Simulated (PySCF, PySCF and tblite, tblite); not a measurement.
# C6H8O3: conformers and averaged spectra, part 3 of 3

PySCF and tblite. Atoms count from 0.

## Step 12: Shieldings, conformer 2: KT3/pcSseg-1 in tetrahydrofuran

What the job is given:

```
{"job": {"xc": "KT3", "basis": "pcSseg-1", "solvent": "tetrahydrofuran", "grid": 1, "kind": "nmr", "pop": false}, "charge": 0, "multiplicity": 1}
C     -0.783177     1.151541    -0.519443
C     -1.023590    -0.148108     0.175836
C     -2.459649    -0.491605     0.394595
C     -0.063196    -0.987960     0.594513
C      1.381875    -0.870621     0.484643
O      2.164301    -1.701510     0.843060
O      1.802023     0.363145    -0.037776
C      3.012219     0.530729    -0.593943
O      3.784096    -0.300680    -0.937298
H     -0.212088     1.823521     0.118268
H     -0.202154     1.000512    -1.427211
H     -1.724885     1.627846    -0.780307
H     -2.577177    -1.439043     0.912198
H     -2.974669    -0.546352    -0.564194
H     -2.940495     0.293334     0.977732
H     -0.347129    -1.911672     1.080872
H      3.156696     1.618953    -0.731455
```

The log of the run:

```text
final grid: 66400 points
cycle   1  E = -465.5029362819  dE =  1.459e+00  |g| = 1.350e+00  |ddm| = 3.833e+00
cycle   2  E = -463.9992551353  dE =  1.504e+00  |g| = 2.960e+00  |ddm| = 3.424e+00
cycle   3  E = -465.7374390291  dE = -1.738e+00  |g| = 7.267e-01  |ddm| = 2.932e+00
cycle   4  E = -465.8414167581  dE = -1.040e-01  |g| = 2.064e-01  |ddm| = 6.107e-01
cycle   5  E = -465.8477129488  dE = -6.296e-03  |g| = 7.525e-02  |ddm| = 1.446e-01
cycle   6  E = -465.8490173060  dE = -1.304e-03  |g| = 1.882e-02  |ddm| = 7.330e-02
cycle   7  E = -465.8490836001  dE = -6.629e-05  |g| = 9.576e-03  |ddm| = 2.068e-02
cycle   8  E = -465.8491048429  dE = -2.124e-05  |g| = 2.698e-03  |ddm| = 9.098e-03
cycle   9  E = -465.8491066960  dE = -1.853e-06  |g| = 6.508e-04  |ddm| = 3.336e-03
cycle  10  E = -465.8491067799  dE = -8.395e-08  |g| = 3.459e-04  |ddm| = 8.741e-04
cycle  11  E = -465.8491067951  dE = -1.515e-08  |g| = 2.345e-04  |ddm| = 4.317e-04
cycle  12  E = -465.8491068054  dE = -1.031e-08  |g| = 4.035e-05  |ddm| = 1.836e-04
cycle  13  E = -465.8491068057  dE = -3.296e-10  |g| = 1.484e-05  |ddm| = 3.411e-05
converged SCF energy = -465.8491068057

GIAO shielding tensors (ppm)
atom      isotropic    diamagn.    paramagn.     s11        s22        s33       span
  0 C      159.634     250.499     -90.865    148.142    154.496    176.265     28.124
  1 C       20.029     260.475    -240.446    -83.751    -17.238    161.075    244.826
  2 C      152.716     247.585     -94.869    133.984    142.502    181.661     47.677
  3 C       72.356     252.695    -180.339     -2.876    100.277    119.668    122.543
  4 C       29.698     252.971    -223.273    -66.189     57.920     97.363    163.553
  5 O      -90.184     403.649    -493.833   -316.899   -200.625    246.973    563.872
  6 O       11.690     409.660    -397.969   -169.881     75.060    129.892    299.772
  7 C       34.748     244.236    -209.488    -63.443     71.821     95.866    159.308
  8 O      -92.347     399.160    -491.507   -380.125   -181.332    284.416    664.540
  9 H       28.982      31.745      -2.762     24.984     28.458     33.505      8.521
 10 H       29.120      32.371      -3.251     25.032     28.834     33.496      8.464
 11 H       29.926      30.504      -0.578     25.820     29.989     33.969      8.149
 12 H       29.764      29.852      -0.088     25.864     28.811     34.616      8.753
 13 H       29.346      28.429       0.917     26.128     27.812     34.098      7.970
 14 H       29.366      28.171       1.195     26.084     27.907     34.107      8.023
 15 H       25.872      33.699      -7.827     23.057     24.835     29.724      6.667
 16 H       23.407      26.571      -3.164     18.361     24.206     27.654      9.293
```

It took 16 s on 1 thread of Arm Neoverse V1, shared host; peak memory 1 GiB.

In short: HOMO -6.51 eV, LUMO -2.55 eV; dipole 6.91 D.

## Step 13: Single-point energy, conformer 2: B3LYP/cc-pVDZ in tetrahydrofuran

Changed since step 12:

```diff
@@ -1,2 +1,2 @@
-{"job": {"xc": "KT3", "basis": "pcSseg-1", "solvent": "tetrahydrofuran", "grid": 1, "kind": "nmr", "pop": false}, "charge": 0, "multiplicity": 1}
+{"job": {"xc": "B3LYP", "basis": "cc-pVDZ", "solvent": "tetrahydrofuran", "kind": "sp"}, "charge": 0, "multiplicity": 1}
 C     -0.783177     1.151541    -0.519443
```

The log of the run:

```text
coarse grid: 14736 points
cycle   1  E = -458.8435002571  dE =  1.621e+00  |g| = 1.214e+00  |ddm| = 8.089e+00
cycle   2  E = -458.0369227036  dE =  8.066e-01  |g| = 2.363e+00  |ddm| = 4.299e+00
cycle   3  E = -459.0961291015  dE = -1.059e+00  |g| = 4.154e-01  |ddm| = 2.969e+00
cycle   4  E = -459.1288428025  dE = -3.271e-02  |g| = 1.152e-01  |ddm| = 5.906e-01
cycle   5  E = -459.1309302721  dE = -2.087e-03  |g| = 3.491e-02  |ddm| = 1.618e-01
cycle   6  E = -459.1312163532  dE = -2.861e-04  |g| = 6.955e-03  |ddm| = 6.573e-02
cycle   7  E = -459.1312257511  dE = -9.398e-06  |g| = 2.836e-03  |ddm| = 1.301e-02
final grid: 143848 points
cycle   8  E = -459.1507316882  dE = -2.532e-05  |g| = 7.861e-03  |ddm| = 5.792e-02
cycle   9  E = -459.1507071051  dE =  2.458e-05  |g| = 1.355e-02  |ddm| = 3.039e-02
cycle  10  E = -459.1507451835  dE = -3.808e-05  |g| = 2.335e-03  |ddm| = 1.851e-02
cycle  11  E = -459.1507462601  dE = -1.077e-06  |g| = 3.893e-04  |ddm| = 3.351e-03
cycle  12  E = -459.1507462865  dE = -2.643e-08  |g| = 1.296e-04  |ddm| = 6.092e-04
cycle  13  E = -459.1507462899  dE = -3.312e-09  |g| = 4.720e-05  |ddm| = 2.131e-04
cycle  14  E = -459.1507462903  dE = -4.023e-10  |g| = 1.393e-05  |ddm| = 6.791e-05
converged SCF energy = -459.1507462903
```

Run time: 13 s. Hardware: 1 thread of Arm Neoverse V1, shared host; peak memory 0.78 GiB.

In short: HOMO -7.26 eV, LUMO -1.60 eV; dipole 6.62 D.

## Step 14: Averages: properties at KT3/pcSseg-1 in tetrahydrofuran

What the job is given:

```
{"job": {"study": "conf", "smiles": "CC(C)=CC(=O)OC=O", "search": {"seed": 4419, "n_embed": 150, "ff_keep": 22, "window": 4.0, "nmax": 6, "temps": [200, 298.15, 350, 400, 600], "t_ref": 298.15, "order": 0.0005, "w0": 100.0}, "level": {"nmr": {"xc": "KT3", "basis": "pcSseg-1", "solvent": "tetrahydrofuran", "grid": 1}, "sp": {"xc": "B3LYP", "basis": "cc-pVDZ", "solvent": "tetrahydrofuran"}, "change": "KT3/pcSseg-1; solvent tetrahydrofuran; energies B3LYP/cc-pVDZ; grid level 1", "top": 4}, "kind": "conf"}, "charge": 0, "multiplicity": 1}
C     -1.331635    -1.184296    -0.856635
C     -1.157256     0.095957    -0.116253
C     -2.402234     0.854810     0.193325
C      0.046829     0.560663     0.262224
C      1.295170    -0.127548    -0.005872
O      1.469538    -1.158966    -0.585531
O      2.353702     0.644846     0.509523
C      3.604158     0.176486     0.636649
O      4.000402    -0.929925     0.478908
H     -0.906402    -2.010172    -0.288594
H     -2.380601    -1.383872    -1.057687
H     -0.780983    -1.153988    -1.795518
H     -3.072142     0.235215     0.788753
H     -2.922862     1.098422    -0.732339
H     -2.193879     1.773215     0.734860
H      0.138186     1.492734     0.798417
H      4.233010     1.028450     0.958241
```

The log of the run:

```text
conformer  sym    E(xTB)   E(DFT)   G(298.15 K)  weight  dipole/D
    1     C1      0.000    0.000    0.000   0.9725    5.522
    2     C1      2.686    1.751    2.114   0.0275    6.622

mean shielding (ppm) by class
class atoms           200 K   298.15 K      350 K      400 K      600 K
  0 C  0            158.847    158.864    158.877    158.891    158.947
  1 C  1             14.017     14.148     14.249     14.355     14.784
  2 C  2             153.64     153.62    153.604    153.588    153.522
  3 C  3             76.032     75.951      75.89     75.825     75.563
  4 C  4             28.723     28.744      28.76     28.778     28.847
  5 O  5            -84.421    -84.547    -84.643    -84.745    -85.156
  6 O  6             13.306     13.271     13.244     13.215       13.1
  7 C  7              34.22     34.231      34.24     34.249     34.287
  8 O  8            -92.073    -92.079    -92.084    -92.088    -92.108
  9 H  9,10,11       29.252     29.254     29.255     29.257     29.263
 10 H  12,13,14      29.427     29.429      29.43     29.431     29.435
 11 H  15            25.974     25.972      25.97     25.969     25.961
 12 H  16            23.501     23.499     23.497     23.496     23.489
```

Wall time 58 s (1 thread of Arm Neoverse V1, shared host). This counts the runs that the step sums up.

Against the first level, at 298 K (shieldings, ppm; largest changes first):

| atoms | wB97X-D/pcSseg-1 in dichloromethane | KT3/pcSseg-1 in tetrahydrofuran | change |
| --- | --- | --- | --- |
| O8 | -114.9 | -92.1 | +22.9 |
| O5 | -107.2 | -84.5 | +22.7 |
| C1 | -1.0 | 14.1 | +15.2 |
| C7 | 22.1 | 34.2 | +12.1 |
| C4 | 17.5 | 28.7 | +11.3 |
| O6 | 22.7 | 13.3 | -9.5 |
| C3 | 69.2 | 76.0 | +6.8 |
| C2 | 155.9 | 153.6 | -2.3 |
| C0 | 160.8 | 158.9 | -2.0 |
| H15 | 25.84 | 25.97 | +0.14 |

Weights: from PBE0/def2-SVP in dichloromethane energies 1: 97 %, 2: 3 %; from B3LYP/cc-pVDZ in tetrahydrofuran energies 1: 97 %, 2: 3 % (with a dispersion term where the level has one and the same thermal terms, so they don't follow from the SCF energies alone). Times: 3.1 min and 58 s.

## Step 15: Outcome

This closing draws on all 3 parts.

```
                                                 quantity                                                value
                                               conformers  2; the first in weight is no. 1 (C1), 97 % at 298 K
                                  root-mean-square dipole                                               5.76 D
averaged ¹³C shifts (wB97X-D/pcSseg-1 in dichloromethane)           188.9, 170.4, 165.8, 118.7, 32.0, 27.0 ppm
 averaged ¹H shifts (wB97X-D/pcSseg-1 in dichloromethane)                           8.23, 5.97, 2.49, 2.32 ppm
```

**Reading.** At 298 K conformer 1 holds 97 % of the ensemble (99 % at 200 K, 86 % at 600 K). Between wB97X-D/pcSseg-1 in dichloromethane and KT3/pcSseg-1 in tetrahydrofuran, O8 changes most, by 22.9 ppm of raw shielding; the energies behind both averages, dispersion terms included where typed, rank the same conformer first.
